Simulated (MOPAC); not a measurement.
# C2H10GaN (Ga(NHMe2)H3): a chain of runs

Aim: a structure relaxation (singlet C2H10GaN, PM7), then the harmonic vibrations (singlet C2H10GaN, PM7), then energy and one-electron properties (singlet C2H10GaN, PM7), then a single-point energy (doublet C2H10GaN−, PM7), then a geometry optimisation (doublet C2H10GaN−, PM7) of C2H10GaN. 

Program for the calculation: MOPAC 23.2.5.

### 1 The molecule

The species is C2H10GaN (14 atoms), meant as a singlet with charge 0. SMILES: `[H][Ga]([H])([H])<-[NH](C)C`. All atoms were displaced at random from a relaxed shape. The run starts from this shape.

Bond lengths: Ga1–N2 2.142 Å, N2–C3 1.503 Å, N2–C4 1.529 Å, N2–H5 1.073 Å, C3–H6 1.264 Å, C3–H7 1.007 Å, C3–H8 1.056 Å, C4–H9 1.157 Å, C4–H10 0.961 Å, C4–H11 1.143 Å, Ga1–H12 1.521 Å, Ga1–H13 1.443 Å, Ga1–H14 1.567 Å. Some angles: Ga1–N2–C3 115.5°, Ga1–N2–C4 114.1°, C3–N2–C4 109.2°, Ga1–N2–H5 99.8°, C3–N2–H5 112.7°, C4–N2–H5 104.8°, N2–Ga1–H12 107.7°, N2–Ga1–H13 97.3°, N2–Ga1–H14 99.5°, N2–C3–H6 100.4°.

### 2 A structure relaxation at PM7 (run 1)

mol.mop

```
EF CYCLES=300 GNORM=0.5 SINGLET PM7 AUX(PRECISION=6) THREADS=1


Ga     0.263171     0.273121    -1.884971
N      0.141617     0.231322     0.252742
C      0.830366    -0.926429     0.918269
C     -1.281622     0.351351     0.798427
H      0.603241     1.172553     0.479653
H      1.986408    -0.823976     0.416419
H      0.507109    -1.828095     0.607776
H      0.974743    -0.568728     1.901550
H     -1.186163     0.346837     1.951240
H     -1.695233     1.162317     0.491171
H     -1.775745    -0.651440     0.558480
H      1.733559     0.361853    -2.262758
H     -0.452586     1.510072    -2.084598
H     -0.536490    -1.033225    -2.214969
```

Started as:

```bash
$ mopac mol.mop
```

mol.out:

```text
MOPAC v23.2.5
PM7 CALCULATION RESULTS
[...]
 *  GNORM      - EXIT WHEN GRADIENT NORM DROPS BELOW 0.500
[...]
           Empirical Formula: C2 H10 N Ga  =    14 atoms
      MOLECULAR POINT GROUP   :   C1
[...]
 CYCLE:     1 TIME:   0.004 TIME LEFT:  2.00D  GRAD.:   251.503 HEAT:  28.91697
[...]
 CYCLE:    24 TIME:   0.004 TIME LEFT:  2.00D  GRAD.:     0.434 HEAT: -2.005243
[...]
     SCF FIELD WAS ACHIEVED
[...]
          FINAL HEAT OF FORMATION =         -2.00524 KCAL/MOL =      -8.38994 KJ/MOL
          COSMO AREA              =        130.38 SQUARE ANGSTROMS
          COSMO VOLUME            =        121.72 CUBIC ANGSTROMS
          GRADIENT NORM           =          0.43388          =       0.11596 PER ATOM
          IONIZATION POTENTIAL    =          9.621212 EV
          HOMO LUMO ENERGIES (EV) =         -9.621  2.004
          NO. OF FILLED LEVELS    =         13
          MOLECULAR WEIGHT        =        117.8427         POINT GROUP:  Cs
[...]
              NET ATOMIC CHARGES AND DIPOLE CONTRIBUTIONS
  ATOM NO.   TYPE          CHARGE      No. of ELECS.   s-Pop       p-Pop
    1         Ga          -0.128585        3.1286     1.14459     1.98399
    2          N          -0.367215        5.3672     1.62233     3.74488
    3          C          -0.307133        4.3071     1.06679     3.24034
    4          C          -0.306987        4.3070     1.06672     3.24027
    5          H           0.253034        0.7470     0.74697
    6          H           0.161608        0.8384     0.83839
    7          H           0.161879        0.8381     0.83812
    8          H           0.131321        0.8687     0.86868
    9          H           0.131767        0.8682     0.86823
   10          H           0.160201        0.8398     0.83980
   11          H           0.162635        0.8374     0.83737
   12          H          -0.018726        1.0187     1.01873
[...]
 DIPOLE           X         Y         Z       TOTAL
 POINT-CHG.    -0.375    -0.470     3.406     3.458
 HYBRID         0.120     0.294     1.079     1.125
 SUM           -0.255    -0.176     4.485     4.495
[...]
 * JOB ENDED NORMALLY *
[...]
```

It took 0.12 s on 1 thread of Arm Neoverse N1, shared host.

Steps, from the record of the run:

```
step  energy from the first frame kept (eV)  largest force (eV/Å)
   0                                 0.0000                6.0987
   1                                -0.9869                2.5092
   2                                -1.1358                1.1180
   3                                -1.2050                1.6896
   4                                -1.2437                1.6557
   5                                -1.2828                1.1524
   6                                -1.3052                0.6995
   7                                -1.3137                0.3886
   8                                -1.3193                0.3628
   9                                -1.3254                0.2519
  10                                -1.3287                0.3447
  11                                -1.3334                0.0947
  12                                -1.3365                0.0818
  13                                -1.3376                0.0721
  14                                -1.3391                0.0446
  15                                -1.3396                0.0387
  16                                -1.3400                0.0241
  17                                -1.3402                0.0289
  18                                -1.3404                0.0288
  19                                -1.3406                0.0298
  20                                -1.3408                0.0224
  21                                -1.3409                0.0165
  22                                -1.3409                0.0121
  23                                -1.3409                0.0076
```

After the run. Bond lengths: Ga1–N2 2.252 Å, N2–C3 1.490 Å, N2–C4 1.490 Å, N2–H5 1.031 Å, C3–H6 1.104 Å, C3–H7 1.104 Å, C3–H8 1.100 Å, C4–H9 1.100 Å, C4–H10 1.104 Å, C4–H11 1.104 Å, Ga1–H12 1.540 Å, Ga1–H13 1.540 Å, Ga1–H14 1.539 Å. Some angles: Ga1–N2–C3 111.9°, Ga1–N2–C4 112.2°, C3–N2–C4 109.7°, Ga1–N2–H5 105.5°, C3–N2–H5 108.7°, C4–N2–H5 108.7°, N2–Ga1–H12 95.8°, N2–Ga1–H13 95.7°, N2–Ga1–H14 99.0°, N2–C3–H6 109.4°.

### 3 The harmonic vibrations at PM7 (run 2)

run.mop

```
PM7 THERMO ISOTOPE FORCE AUX(PRECISION=6) THREADS=1
PM7 frequencies
[H][Ga]([H])([H])<-[NH](C)C
Ga     0.231832 1     0.264019 1    -1.945724 1
N      0.165425 1     0.291430 1     0.304817 1
C      0.911191 1    -0.854034 1     0.897870 1
C     -1.230204 1     0.304829 1     0.826270 1
H      0.630663 1     1.168243 1     0.584099 1
H      1.938445 1    -0.872659 1     0.492804 1
H      0.430885 1    -1.806204 1     0.613860 1
H      0.972098 1    -0.812229 1     1.995075 1
H     -1.283847 1     0.343696 1     1.924040 1
H     -1.768063 1     1.179297 1     0.420083 1
H     -1.769280 1    -0.596202 1     0.485618 1
H      1.767911 1     0.257715 1    -2.055596 1
H     -0.513087 1     1.598048 1    -2.137313 1
H     -0.531469 1    -1.049217 1    -2.193191 1
```

Started as:

```bash
$ mopac run.mop
```

run.out:

```text
MOPAC v23.2.5
PM7 CALCULATION RESULTS
[...]
           Empirical Formula: C2 H10 N Ga  =    14 atoms
      MOLECULAR POINT GROUP   :   Cs
[...]
 DIPOLE           X         Y         Z       TOTAL
 POINT-CHG.     3.409     0.275    -0.512     3.458
 HYBRID         1.079    -0.151     0.282     1.125
 SUM            4.488     0.125    -0.229     4.495
          GRADIENT NORM =   0.44385
[...]
         ENERGY IS NOT MEANINGFULL. ZERO POINT ENERGY PRINTED
[...]
 FREQUENCY           -94.69         Ga 1 -- H 12         +20.0% (-99.9%)      0.2%
[...]
 FREQUENCY           162.22         C  4 -- H  9         +16.8% (249.4%)      1.9%
[...]
 FREQUENCY          2653.87         C  3 -- H  8         +28.2% ( 54.8%)     98.7%
[...]
 FREQUENCY          2742.89         N  2 -- H  5         +87.8% ( 93.9%)     99.8%
[...]
 FREQUENCY          2758.47         C  4 -- H 11         +19.3% ( 42.2%)     96.1%
[...]
 FREQUENCY          2761.47         C  3 -- H  7         +20.5% ( 43.7%)     96.5%
[...]
   TEMP. (K)   PARTITION FUNCTION   H.O.F.    ENTHALPY  HEAT CAPACITY ENTROPY
                                   KCAL/MOL   CAL/MOLE    CAL/K/MOL  CAL/K/MOL
 298.00  VIB.     0.5638D+02                  3076.1388    20.2527    18.3352
         ROT.     0.1498D+06                   888.2803     2.9808    26.6626
         INT.     0.8446D+07                  3964.4191    23.2335    44.9978
         TRA.     0.1237D+28                  1480.4672     4.9680    40.2052
         TOT.                       -2.005    5444.8863    28.2015    85.2029
 200.00  VIB.     0.1015D+02                  1389.2643    14.2177    11.5508
         ROT.     0.8237D+05                   596.1613     2.9808    25.4739
[...]
           FORCE CONSTANT IN CARTESIAN COORDINATES (Millidynes/A)
    ATOM   CHEMICAL       X               Y               Z
   NUMBER   SYMBOL  FORCE CONSTANT  FORCE CONSTANT  FORCE CONSTANT
      1      Ga        1.100115        5.451245        5.445524
      2       N        4.620048        8.064390        7.498673
      3       C        6.472503        7.135954        6.621117
      4       C        6.472430        6.767034        6.990110
      5       H        0.866128        1.853530        3.462284
      6       H        1.117361        1.765936        2.517623
      7       H        0.815418        1.641089        3.008318
      8       H        3.997413        0.813738        0.583250
      9       H        3.997260        0.666715        0.730425
     10       H        1.117853        3.564815        0.718253
[...]
 * JOB ENDED NORMALLY *
[...]
```

Run time: 0.22 s. Hardware: 1 thread of Arm Neoverse N1, shared host.

### 4 The charge distribution at PM7 (run 3)

calc.mop

```
PM7 PI MULLIK 1SCF BONDS CHARGE=0 AUX(PRECISION=6) T=10M THREADS=1


Ga     0.231832 1     0.264019 1    -1.945724 1
N      0.165425 1     0.291430 1     0.304817 1
C      0.911191 1    -0.854034 1     0.897870 1
C     -1.230204 1     0.304829 1     0.826270 1
H      0.630663 1     1.168243 1     0.584099 1
H      1.938445 1    -0.872659 1     0.492804 1
H      0.430885 1    -1.806204 1     0.613860 1
H      0.972098 1    -0.812229 1     1.995075 1
H     -1.283847 1     0.343696 1     1.924040 1
H     -1.768063 1     1.179297 1     0.420083 1
H     -1.769280 1    -0.596202 1     0.485618 1
H      1.767911 1     0.257715 1    -2.055596 1
H     -0.513087 1     1.598048 1    -2.137313 1
H     -0.531469 1    -1.049217 1    -2.193191 1
```

Started as:

```bash
$ mopac calc.mop
```

calc.out:

```text
MOPAC v23.2.5
PM7 CALCULATION RESULTS
[...]
           Empirical Formula: C2 H10 N Ga  =    14 atoms
      MOLECULAR POINT GROUP   :   Cs
[...]
     SCF FIELD WAS ACHIEVED
[...]
          FINAL HEAT OF FORMATION =         -2.00524 KCAL/MOL =      -8.38993 KJ/MOL
          COSMO AREA              =        130.38 SQUARE ANGSTROMS
          COSMO VOLUME            =        121.72 CUBIC ANGSTROMS
          IONIZATION POTENTIAL    =          9.621211 EV
          HOMO LUMO ENERGIES (EV) =         -9.621  2.004
          NO. OF FILLED LEVELS    =         13
          MOLECULAR WEIGHT        =        117.8427         POINT GROUP:  Cs
[...]
              NET ATOMIC CHARGES AND DIPOLE CONTRIBUTIONS
  ATOM NO.   TYPE          CHARGE      No. of ELECS.   s-Pop       p-Pop
    1         Ga          -0.128627        3.1286     1.14459     1.98404
    2          N          -0.367205        5.3672     1.62233     3.74488
    3          C          -0.307127        4.3071     1.06679     3.24033
    4          C          -0.306981        4.3070     1.06672     3.24026
    5          H           0.253034        0.7470     0.74697
    6          H           0.161604        0.8384     0.83840
    7          H           0.161876        0.8381     0.83812
    8          H           0.131322        0.8687     0.86868
    9          H           0.131768        0.8682     0.86823
   10          H           0.160197        0.8398     0.83980
   11          H           0.162631        0.8374     0.83737
   12          H          -0.018715        1.0187     1.01872
[...]
 DIPOLE           X         Y         Z       TOTAL
 POINT-CHG.    -0.375    -0.470     3.406     3.458
 HYBRID         0.120     0.294     1.079     1.125
 SUM           -0.255    -0.176     4.485     4.496
[...]
 * JOB ENDED NORMALLY *
[...]
```

It took 0.04 s on 1 thread of Arm Neoverse N1, shared host.

Atomic charges (e):

```
atom  program's own  Mulliken
 Ga1         -0.129    -0.093
  N2         -0.367    -0.538
  C3         -0.307    -0.417
  C4         -0.307    -0.416
  H5         +0.253    +0.319
  H6         +0.162    +0.210
  H7         +0.162    +0.211
  H8         +0.131    +0.176
  H9         +0.132    +0.176
 H10         +0.160    +0.209
 H11         +0.163    +0.212
 H12         -0.019    -0.018
 H13         -0.019    -0.018
 H14         -0.015    -0.014
```

### 5 The doublet anion: a single-point energy at PM7 (run 4)

job.mop

```
1SCF DISP OPEN(1,1) CHARGE=-1 DOUBLET RHF PM7 AUX(PRECISION=6) THREADS=1
job C2H10GaN

Ga     0.231832 +1     0.264019 +1    -1.945724 +1
N      0.165425 +1     0.291430 +1     0.304817 +1
C      0.911191 +1    -0.854034 +1     0.897870 +1
C     -1.230204 +1     0.304829 +1     0.826270 +1
H      0.630663 +1     1.168243 +1     0.584099 +1
H      1.938445 +1    -0.872659 +1     0.492804 +1
H      0.430885 +1    -1.806204 +1     0.613860 +1
H      0.972098 +1    -0.812229 +1     1.995075 +1
H     -1.283847 +1     0.343696 +1     1.924040 +1
H     -1.768063 +1     1.179297 +1     0.420083 +1
H     -1.769280 +1    -0.596202 +1     0.485618 +1
H      1.767911 +1     0.257715 +1    -2.055596 +1
H     -0.513087 +1     1.598048 +1    -2.137313 +1
H     -0.531469 +1    -1.049217 +1    -2.193191 +1
```

Started as:

```bash
$ mopac job.mop
```

job.out:

```text
MOPAC v23.2.5
PM7 CALCULATION RESULTS
[...]
           Empirical Formula: C2 H10 N Ga  =    14 atoms
      MOLECULAR POINT GROUP   :   Cs
[...]
     SCF FIELD WAS ACHIEVED
[...]
                              SUM =         39.22352 KCAL/MOL = FINAL HEAT OF FORMATION
          TOTAL ENERGY            =       -624.47153 EV
          ELECTRONIC ENERGY       =      -2383.58702 EV
          CORE-CORE REPULSION     =       1759.11549 EV
          COSMO AREA              =        130.38 SQUARE ANGSTROMS
          COSMO VOLUME            =        121.72 CUBIC ANGSTROMS
          IONIZATION POTENTIAL    =         -1.496468 EV          STATE:   1 DOUBLET A'
          HOMO (SOMO) LUMO (EV)   =       -4.034 (  4.614)  8.362
          NO. OF FILLED LEVELS    =         13
          AND NO. OF OPEN LEVELS  =          1
          MOLECULAR WEIGHT        =        117.8427         POINT GROUP:  Cs
[...]
              NET ATOMIC CHARGES AND DIPOLE CONTRIBUTIONS
  ATOM NO.   TYPE          CHARGE      No. of ELECS.   s-Pop       p-Pop
    1         Ga          -0.519408        3.5194     1.09479     2.42461
    2          N          -0.369345        5.3693     1.75728     3.61207
    3          C          -0.355258        4.3553     1.05719     3.29807
    4          C          -0.355333        4.3553     1.05720     3.29813
    5          H           0.184198        0.8158     0.81580
    6          H           0.118331        0.8817     0.88167
    7          H           0.121862        0.8781     0.87814
    8          H           0.073349        0.9267     0.92665
    9          H           0.074131        0.9259     0.92587
   10          H           0.115748        0.8843     0.88425
   11          H           0.123183        0.8768     0.87682
   12          H          -0.072922        1.0729     1.07292
[...]
 DIPOLE           X         Y         Z       TOTAL
 POINT-CHG.    -0.240    -0.317     2.089     2.126
 HYBRID         0.081     0.218     0.984     1.011
 SUM           -0.158    -0.099     3.073     3.079
[...]
 * JOB ENDED NORMALLY *
[...]
```

Run time: 0.04 s. Hardware: 1 thread of Arm Neoverse N1, shared host.

### 6 The doublet anion: a geometry optimisation at PM7 (run 5)

job.mop

```
pm7 open(1,1) gnorm=0.5 charge=-1 doublet rhf cycles=200 aux(precision=9) threads=1
C2H10GaN

Ga 0.231832 1 0.264019 1 -1.945724 1
N 0.165425 1 0.291430 1 0.304817 1
C 0.911191 1 -0.854034 1 0.897870 1
C -1.230204 1 0.304829 1 0.826270 1
H 0.630663 1 1.168243 1 0.584099 1
H 1.938445 1 -0.872659 1 0.492804 1
H 0.430885 1 -1.806204 1 0.613860 1
H 0.972098 1 -0.812229 1 1.995075 1
H -1.283847 1 0.343696 1 1.924040 1
H -1.768063 1 1.179297 1 0.420083 1
H -1.769280 1 -0.596202 1 0.485618 1
H 1.767911 1 0.257715 1 -2.055596 1
H -0.513087 1 1.598048 1 -2.137313 1
H -0.531469 1 -1.049217 1 -2.193191 1
```

Started as:

```bash
$ mopac job.mop
```

job.out:

```text
MOPAC v23.2.5
PM7 CALCULATION RESULTS
[...]
 *  GNORM      - EXIT WHEN GRADIENT NORM DROPS BELOW 0.500
[...]
           Empirical Formula: C2 H10 N Ga  =    14 atoms
      MOLECULAR POINT GROUP   :   Cs
[...]
 CYCLE:     1 TIME:   0.020 TIME LEFT:  2.00D  GRAD.:    96.123 HEAT:  39.22352
[...]
 CYCLE:    33 TIME:   0.016 TIME LEFT:  2.00D  GRAD.:     0.441 HEAT:  20.75772
[...]
     SCF FIELD WAS ACHIEVED
[...]
          FINAL HEAT OF FORMATION =         20.75773 KCAL/MOL =      86.85035 KJ/MOL
          COSMO AREA              =        133.77 SQUARE ANGSTROMS
          COSMO VOLUME            =        125.23 CUBIC ANGSTROMS
          GRADIENT NORM           =          0.44144          =       0.11798 PER ATOM
          IONIZATION POTENTIAL    =          1.851073 EV          STATE:   1 DOUBLET A
          HOMO (SOMO) LUMO (EV)   =       -4.060 (  2.511)  8.113
          NO. OF FILLED LEVELS    =         13
          AND NO. OF OPEN LEVELS  =          1
          MOLECULAR WEIGHT        =        117.8427         POINT GROUP:  C1
[...]
              NET ATOMIC CHARGES AND DIPOLE CONTRIBUTIONS
  ATOM NO.   TYPE          CHARGE      No. of ELECS.   s-Pop       p-Pop
    1         Ga          -0.206431        3.2064     1.09678     2.10965
    2          N          -0.559690        5.5597     1.69405     3.86564
    3          C          -0.614798        4.6148     1.07685     3.53795
    4          C          -0.254454        4.2545     1.05301     3.20144
    5          H           0.211109        0.7889     0.78889
    6          H           0.114961        0.8850     0.88504
    7          H           0.116998        0.8830     0.88300
    8          H           0.093470        0.9065     0.90653
    9          H           0.094021        0.9060     0.90598
   10          H           0.086012        0.9140     0.91399
   11          H           0.127681        0.8723     0.87232
   12          H          -0.060563        1.0606     1.06056
[...]
 DIPOLE           X         Y         Z       TOTAL
 POINT-CHG.    -1.766     1.358    -1.378     2.620
 HYBRID        -0.194     0.697     0.949     1.193
 SUM           -1.960     2.055    -0.429     2.872
[...]
 * JOB ENDED NORMALLY *
[...]
```

Wall time 0.65 s (1 thread of Arm Neoverse N1, shared host).

Step by step:

```
step  energy from the first frame kept (eV)  largest force (eV/Å)
   0                                 0.0000                2.4858
   2                                -0.3118                1.2222
   4                                -0.4278                0.6766
   6                                -0.4665                0.3300
   8                                -0.4873                0.2979
  10                                -0.5342                0.7665
  12                                -0.7173                1.6300
  14                                -0.7699                0.4109
  16                                -0.7880                0.1145
  18                                -0.7928                0.1515
  20                                -0.7948                0.0441
  22                                -0.7966                0.1049
  24                                -0.7983                0.0536
  26                                -0.7995                0.0500
  28                                -0.8004                0.0308
  30                                -0.8006                0.0321
  32                                -0.8008                0.0091
```

After the run. Bond lengths: Ga1–N2 2.032 Å, N2–C4 1.470 Å, N2–H5 1.002 Å, C3–H6 1.053 Å, C3–H7 1.052 Å, C3–H8 1.050 Å, C4–H9 1.101 Å, C4–H10 1.101 Å, C4–H11 1.102 Å, Ga1–H12 1.548 Å, Ga1–H13 1.553 Å, Ga1–H14 1.548 Å. Some angles: Ga1–N2–C4 115.8°, Ga1–N2–H5 111.8°, C4–N2–H5 110.3°, N2–Ga1–H12 102.1°, N2–Ga1–H13 102.7°, N2–Ga1–H14 104.4°, N2–C4–H9 111.3°, N2–C4–H10 113.0°, N2–C4–H11 108.6°, H12–Ga1–H13 114.8°.

### 7 What came out

| quantity | value |
| --- | --- |
| run 1, PM7: dipole moment | 4.50 D |
| run 1, PM7: HOMO energy | -9.62 eV |
| run 1, PM7: LUMO energy | 2.00 eV |
| run 1, PM7: HOMO–LUMO gap | 11.62 eV |
| run 1, PM7: heat of formation | -2.0 kcal/mol |
| run 2, PM7: lowest harmonic wavenumber | 95i cm⁻¹ (imaginary) |
| run 2, PM7: highest harmonic wavenumber | 2761 cm⁻¹ |
| doublet anion, run 4: total energy | -22.94891 Eh |
| doublet anion, run 4: dispersion energy | -2.04 kJ/mol |
| doublet anion, run 4: heat of formation | 39.2 kcal/mol |
| doublet anion, run 5: heat of formation | 20.8 kcal/mol |
| vertical electron affinity (to the doublet anion) | -1.788 eV |
| adiabatic electron affinity (to the doublet anion, no zero-point term) | -0.987 eV |

**Reading.** The anion lies 1.79 eV (41 kcal/mol) above the neutral: the electron isn't bound at this level. The adiabatic electron affinity (to the doublet anion, no zero-point term) is −0.99 eV (−95.2 kJ/mol). The second species lost a bond as it relaxed, so this leads to another structure. The optimisation (run 1, PM7) took 23 steps and changed the energy by -1.341 eV. 1 mode is imaginary (lowest 95i cm⁻¹): a first-order saddle point.
